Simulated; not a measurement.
# Sr2CrFeAsO3: the cost of one run

Program: an electronic-structure code. Level of theory: DFT PBE, scalar-relativistic, plane waves, PAW. These are calculated values, not measurements.

**1. The system as given**

It takes space group P4/nmm (No. 129, tetragonal). Conventional cell: a = 3.919 Å, b = 3.919 Å, c = 15.698 Å, α = 90.00°, β = 90.00°, γ = 90.00°. Sr (site symmetry 4mm) has 4 O at 2.54 Å as nearest neighbours. Sr (site symmetry 4mm) is surrounded by 9 O at 2.47 to 2.78 Å. Cr (site symmetry 4mm) is surrounded by 5 O at 1.89 to 1.98 Å. Fe (site symmetry -4m2) is surrounded by 4 As at 2.33 Å. Around As (site symmetry 4mm) lie 4 Fe at 2.33 Å. O (site symmetry 2mm) has 2 Cr at 1.98 Å and 4 Sr at 2.54 to 2.73 Å as nearest neighbours. O (site symmetry 4mm) has 1 Cr at 1.89 Å and 1 Sr at 2.47 Å as nearest neighbours.

As a file:

```cif
data_structure
_symmetry_space_group_name_H-M 'P 1'
_symmetry_Int_Tables_number 1
_cell_length_a 3.9188
_cell_length_b 3.9188
_cell_length_c 15.6980
_cell_angle_alpha 90.000
_cell_angle_beta 90.000
_cell_angle_gamma 90.000
_cell_volume 241.08
loop_
_atom_site_label
_atom_site_type_symbol
_atom_site_fract_x
_atom_site_fract_y
_atom_site_fract_z
_atom_site_occupancy
Sr1 Sr 0.50000 0.00000 0.81144 1
Sr2 Sr 0.00000 0.50000 0.18856 1
Sr3 Sr 0.50000 0.00000 0.58706 1
Sr4 Sr 0.00000 0.50000 0.41294 1
Cr1 Cr 0.00000 0.50000 0.69047 1
Cr2 Cr 0.50000 0.00000 0.30953 1
Fe1 Fe 0.50000 0.50000 0.00000 1
Fe2 Fe 0.00000 0.00000 0.00000 1
As1 As 0.00000 0.50000 0.91989 1
As2 As 0.50000 0.00000 0.08011 1
O1 O 0.50000 0.50000 0.70853 1
O2 O 0.00000 0.00000 0.70853 1
O3 O 0.00000 0.00000 0.29147 1
O4 O 0.50000 0.50000 0.29147 1
O5 O 0.00000 0.50000 0.57005 1
O6 O 0.50000 0.00000 0.42995 1
```

This cell comes from an earlier session at PBE: 15.067 Å³/atom at 0.01 GPa, on a 6×6×2 mesh.

**2. Ferrimagnetic, in the cell as typed**

File input.yaml:

```yaml
crystal:
  lattice:
    - [3.918846106, 0.0, 0.0]
    - [0.0, 3.918846106, 0.0]
    - [0.0, 0.0, 15.6979996751]
  atoms:
    - { symbol: Sr, position: [0.5, 0.0, 0.8114437343] }
    - { symbol: Sr, position: [0.0, 0.5, 0.1885562657] }
    - { symbol: Sr, position: [0.5, 0.0, 0.5870604149] }
    - { symbol: Sr, position: [0.0, 0.5, 0.4129395851] }
    - { symbol: Cr, position: [0.0, 0.5, 0.6904651597], spin: 4.0 }
    - { symbol: Cr, position: [0.5, 0.0, 0.3095348403], spin: 4.0 }
    - { symbol: Fe, position: [0.5, 0.5, 0.0], spin: -5.0 }
    - { symbol: Fe, position: [0.0, 0.0, 0.0], spin: -5.0 }
    - { symbol: As, position: [0.0, 0.5, 0.9198872652] }
    - { symbol: As, position: [0.5, 0.0, 0.0801127348] }
    - { symbol: O, position: [0.5, 0.5, 0.7085340069] }
    - { symbol: O, position: [0.0, 0.0, 0.7085340069] }
    - { symbol: O, position: [0.0, 0.0, 0.2914659931] }
    - { symbol: O, position: [0.5, 0.5, 0.2914659931] }
    - { symbol: O, position: [0.0, 0.5, 0.5700496241] }
    - { symbol: O, position: [0.5, 0.0, 0.4299503759] }
basis:
  ecutwfc: 420
  ecutrho_ratio: 4
kpoints:
  mp_grid: { grid: [6, 6, 2] }
hamiltonian:
  xc: pbe
scf:
  occupations: { method: gaussian, width: 0.05 }
  lower_state_search: "off"
output:
  forces: true
  stress: true
  eigenvalues: true
  populations: true
magnetization:
  spin_polarized: true
```

On the command line:

```bash
> dft run input.yaml --threads 8 --pin off --max-ram 22528MiB --backend cpu --events-out ev --progress --plain --runs-dir out
```

Q: Estimate wall time and peak memory on 8 threads of Arm Neoverse V2, shared host.

About 28 s, with a peak of 1.8 GiB.
